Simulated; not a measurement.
# CH₄OSn with the probe H2: a probe moved round a molecule, part 2 of 2

A grid of calculations on CH₄OSn (SMILES O=[CH][SnH3]) with the probe H2, to see where the energy is lowest and how it rises around there.

RKS PBE0-D4/def2-SVPD.

## 5. Grid point (−1.50 Å, 0.00 Å)

Contents of input.yaml:

```yaml
crystal:
  periodic: [false, false, false]
  atoms:
    - { symbol: O, position_ang: [1.307318, 0.331227, 0.0] }
    - { symbol: C, position_ang: [0.414282, -0.469716, 0.0] }
    - { symbol: Sn, position_ang: [-1.7216, 0.138489, 0.0] }
    - { symbol: H, position_ang: [0.650691, -1.568752, -0.000101] }
    - { symbol: H, position_ang: [-2.480637, -0.511012, 1.391863] }
    - { symbol: H, position_ang: [-1.790362, 1.843311, 0.002047] }
    - { symbol: H, position_ang: [-2.479504, -0.507574, -1.394058] }
    - { symbol: H, position_ang: [-1.5, 0.0, 3.89] }
    - { symbol: H, position_ang: [-1.5, 0.0, 4.650398] }
basis:
  gaussian: { orbitals: def2-SVPD }
hamiltonian:
  xc: pbe0
  dispersion: d4
output:
  forces: true
```

On the command line:

```
$ dft run input.yaml --threads 1 --pin off --max-ram 2560MiB --backend cpu --events-out ev --progress --plain --runs-dir out
```

Log, shortened:

```text
Warning: RAYON_NUM_THREADS=1 ignored (pool sized by the plan → 1); use --threads N
[...]
Functional definition: PBE0
[...]
1325 factors; integrals over basis functions are off by at most 1.4e-3 eV
[...]
mean field -9004.96940741 eV, -330.9265219349 hartree, gradient 2.0e-5 eV, S^2 0.000000; 0 other end points of the search recorded, 0 dependent functions left out
[...]
reference -9004.96944653 eV, -330.9265233725 hartree; 21, 21 occupied and 102, 102 virtual orbitals, 1325 factors
Total energy: -9005.07674863 eV, -330.9304666520 hartree
Atom 0 at     1.307318     0.331227     0.000000 Å, force    -0.006266    -0.001212    -0.001349 eV/Å
Atom 1 at     0.414282    -0.469716     0.000000 Å, force     0.005941    -0.003545     0.005909 eV/Å
Atom 2 at    -1.721600     0.138489     0.000000 Å, force     0.003890     0.003717    -0.005407 eV/Å
Atom 3 at     0.650691    -1.568752    -0.000101 Å, force    -0.001333     0.003228    -0.000862 eV/Å
Atom 4 at    -2.480637    -0.511012     1.391863 Å, force    -0.000829    -0.000565    -0.000148 eV/Å
Atom 5 at    -1.790362     1.843311     0.002047 Å, force    -0.000553    -0.001119     0.003491 eV/Å
Atom 6 at    -2.479504    -0.507574    -1.394058 Å, force    -0.000599    -0.000675     0.002833 eV/Å
Atom 7 at    -1.500000     0.000000     3.890000 Å, force    -0.006202    -0.001974    -0.014764 eV/Å
Atom 8 at    -1.500000     0.000000     4.650398 Å, force     0.005950     0.002146     0.010297 eV/Å
Dipole moment:    -0.329207    -0.276061    -0.002521 e Å
```

It took 4.3 s on 1 thread of Intel Xeon Platinum 8488C (Sapphire Rapids), shared host; peak memory 0.28 GiB.

On the map this point reads −1.74 kJ/mol.

## 6. Point (3.00 Å, 0.00 Å)

Changes to input.yaml since step 5:

```diff
@@ -10,4 +10,4 @@
     - { symbol: H, position_ang: [-2.479504, -0.507574, -1.394058] }
-    - { symbol: H, position_ang: [-1.5, 0.0, 3.89] }
-    - { symbol: H, position_ang: [-1.5, 0.0, 4.650398] }
+    - { symbol: H, position_ang: [3.0, 0.0, 3.89] }
+    - { symbol: H, position_ang: [3.0, 0.0, 4.650398] }
 basis:
```

On the command line:

```
$ dft run input.yaml --threads 1 --pin off --max-ram 2560MiB --backend cpu --events-out ev --progress --plain --runs-dir out
```

Log, shortened:

```text
Warning: RAYON_NUM_THREADS=1 ignored (pool sized by the plan → 1); use --threads N
[...]
[... 1 set-up line as earlier in the session ...]
[...]
1325 factors; integrals over basis functions are off by at most 1.5e-3 eV
[...]
mean field -9004.96738324 eV, -330.9264475479 hartree, gradient 2.0e-5 eV, S^2 0.000000; 0 other end points of the search recorded, 0 dependent functions left out
[...]
reference -9004.96742270 eV, -330.9264489979 hartree; 21, 21 occupied and 102, 102 virtual orbitals, 1325 factors
Total energy: -9005.06730251 eV, -330.9301195135 hartree
Atom 0 at     1.307318     0.331227     0.000000 Å, force     0.008566     0.003314     0.006390 eV/Å
Atom 1 at     0.414282    -0.469716     0.000000 Å, force    -0.007354    -0.005048     0.000002 eV/Å
Atom 2 at    -1.721600     0.138489     0.000000 Å, force    -0.000802     0.000107     0.001609 eV/Å
Atom 3 at     0.650691    -1.568752    -0.000101 Å, force     0.000523     0.001005     0.000585 eV/Å
Atom 4 at    -2.480637    -0.511012     1.391863 Å, force     0.001125     0.000168    -0.000687 eV/Å
Atom 5 at    -1.790362     1.843311     0.002047 Å, force     0.000617    -0.000389    -0.000206 eV/Å
Atom 6 at    -2.479504    -0.507574    -1.394058 Å, force     0.000663    -0.000013    -0.000211 eV/Å
Atom 7 at     3.000000     0.000000     3.890000 Å, force    -0.001316     0.003584    -0.014854 eV/Å
Atom 8 at     3.000000     0.000000     4.650398 Å, force    -0.002023    -0.002730     0.007373 eV/Å
Dipole moment:    -0.330047    -0.274677    -0.003085 e Å
```

It took 4.2 s on 1 thread of Intel Xeon Platinum 8488C (Sapphire Rapids), shared host; peak memory 0.28 GiB.

On the map this point reads −0.83 kJ/mol.

## 7. The run at (−3.75 Å, 0.75 Å)

Changes to input.yaml since step 6:

```diff
@@ -10,4 +10,4 @@
     - { symbol: H, position_ang: [-2.479504, -0.507574, -1.394058] }
-    - { symbol: H, position_ang: [3.0, 0.0, 3.89] }
-    - { symbol: H, position_ang: [3.0, 0.0, 4.650398] }
+    - { symbol: H, position_ang: [-3.75, 0.75, 3.89] }
+    - { symbol: H, position_ang: [-3.75, 0.75, 4.650398] }
 basis:
```

On the command line:

```
$ dft run input.yaml --threads 1 --pin off --max-ram 2560MiB --backend cpu --events-out ev --progress --plain --runs-dir out
```

Log, shortened:

```text
Warning: RAYON_NUM_THREADS=1 ignored (pool sized by the plan → 1); use --threads N
[...]
[... 1 set-up line as earlier in the session ...]
[...]
1325 factors; integrals over basis functions are off by at most 1.4e-3 eV
[...]
mean field -9004.96933570 eV, -330.9265192997 hartree, gradient 2.0e-5 eV, S^2 0.000000; 0 other end points of the search recorded, 0 dependent functions left out
[...]
reference -9004.96937546 eV, -330.9265207608 hartree; 21, 21 occupied and 102, 102 virtual orbitals, 1325 factors
Total energy: -9005.07227008 eV, -330.9303020684 hartree
Atom 0 at     1.307318     0.331227     0.000000 Å, force    -0.005328    -0.001878    -0.000964 eV/Å
Atom 1 at     0.414282    -0.469716     0.000000 Å, force     0.004929    -0.000925     0.002501 eV/Å
Atom 2 at    -1.721600     0.138489     0.000000 Å, force     0.002402     0.001688     0.001283 eV/Å
Atom 3 at     0.650691    -1.568752    -0.000101 Å, force    -0.001125     0.001909    -0.000274 eV/Å
Atom 4 at    -2.480637    -0.511012     1.391863 Å, force    -0.003621     0.002514     0.004421 eV/Å
Atom 5 at    -1.790362     1.843311     0.002047 Å, force    -0.001289     0.000129     0.001481 eV/Å
Atom 6 at    -2.479504    -0.507574    -1.394058 Å, force    -0.000910    -0.000205     0.001093 eV/Å
Atom 7 at    -3.750000     0.750000     3.890000 Å, force     0.003124    -0.004100    -0.016554 eV/Å
Atom 8 at    -3.750000     0.750000     4.650398 Å, force     0.001818     0.000868     0.007014 eV/Å
Dipole moment:    -0.325385    -0.277145    -0.000918 e Å
```

Wall time 4.2 s (1 thread of Intel Xeon Platinum 8488C (Sapphire Rapids), shared host); peak memory 0.28 GiB.

On the map this point reads −1.31 kJ/mol.

## 8. All points together

99 points were computed. Energies in kJ/mol, from molecule and probe far apart, each relaxed in its own basis (no counterpoise correction):

```
y of the probe's H atom (Å) ↓, x of the probe's H atom (Å) →  −3.75  −3.00  −2.25  −1.50  −0.75   0.00   0.75   1.50   2.25   3.00   3.75
                                                        3.00  −0.51  −0.67  −0.78  −0.81  −0.78  −0.74  −0.69  −0.63  −0.54  −0.44  −0.34
                                                        2.25  −0.74  −0.97  −1.10  −1.12  −1.07  −1.02  −0.95  −0.87  −0.75  −0.59  −0.45
                                                        1.50  −1.03  −1.31  −1.44  −1.43  −1.36  −1.29  −1.21  −1.11  −0.95  −0.74  −0.54
                                                        0.75  −1.31  −1.57  −1.67  −1.67  −1.58  −1.47  −1.37  −1.26  −1.08  −0.83  −0.60
                                                        0.00  −1.46  −1.64  −1.70  −1.74  −1.65  −1.48  −1.35  −1.23  −1.06  −0.83  −0.60
                                                       −0.75  −1.48  −1.67  −1.67  −1.68  −1.58  −1.36  −1.18  −1.05  −0.90  −0.72  −0.53
                                                       −1.50  −1.31  −1.57  −1.60  −1.52  −1.34  −1.11  −0.93  −0.80  −0.69  −0.56  −0.43
                                                       −2.25  −0.95  −1.19  −1.26  −1.16  −0.97  −0.79  −0.66  −0.56  −0.48  −0.40  −0.32
                                                       −3.00  −0.59  −0.74  −0.79  −0.73  −0.62  −0.51  −0.43  −0.38  −0.33  −0.28  −0.23
```

The charge on the probe (e) at each point:

```tsv
y of the probe's H atom (Å) ↓, x of the probe's H atom (Å) →	−3.75	−3.00	−2.25	−1.50	−0.75	0.00	0.75	1.50	2.25	3.00	3.75
3.00	0.002	0.002	0.003	0.003	0.003	0.002	0.001	0.001	0.001	0.000	0.000
2.25	0.003	0.004	0.006	0.006	0.006	0.004	0.003	0.002	0.001	0.001	0.000
1.50	0.004	0.006	0.007	0.008	0.008	0.006	0.004	0.002	0.002	0.001	0.001
0.75	0.006	0.006	0.004	0.005	0.007	0.007	0.005	0.003	0.002	0.001	0.001
0.00	0.009	0.011	0.003	0.001	0.005	0.007	0.006	0.004	0.002	0.001	0.001
−0.75	0.013	0.025	0.014	0.004	0.005	0.007	0.006	0.004	0.002	0.001	0.001
−1.50	0.009	0.017	0.014	0.007	0.005	0.005	0.004	0.003	0.002	0.001	0.000
−2.25	0.004	0.006	0.006	0.005	0.004	0.003	0.002	0.001	0.001	0.001	0.000
−3.00	0.001	0.002	0.002	0.002	0.002	0.001	0.001	0.001	0.000	0.000	0.000
```

## 9. Summary of results

What follows sums up all 2 parts.

| quantity | value |
| --- | --- |
| lowest point | (−1.50 Å, 0.00 Å), −1.74 kJ/mol |
| highest computed point | (3.75 Å, −3.00 Å), 1.50 kJ/mol above the lowest |
| charge on the probe (e) | 0.000 at (2.25 Å, −3.00 Å) to 0.025 at (−3.00 Å, −0.75 Å); 0.001 at the lowest point |
| time for the whole task | 11 min on 1 thread, shared host |

The lowest computed point is at (−1.50 Å, 0.00 Å), −1.74 kJ/mol from molecule and probe far apart, each relaxed in its own basis (no counterpoise correction). The grid is coarse, so the lowest point of the scanned range may lie between grid points; coordinates that were held can hide deeper minima. The highest computed point, (3.75 Å, −3.00 Å), lies 1.50 kJ/mol above the lowest. Near the minimum the curvatures are about 0.0017 and 0.0033 eV/Å² along the soft and the stiff direction. No counterpoise correction was made, so wells between separate parts tend to come out somewhat too deep.
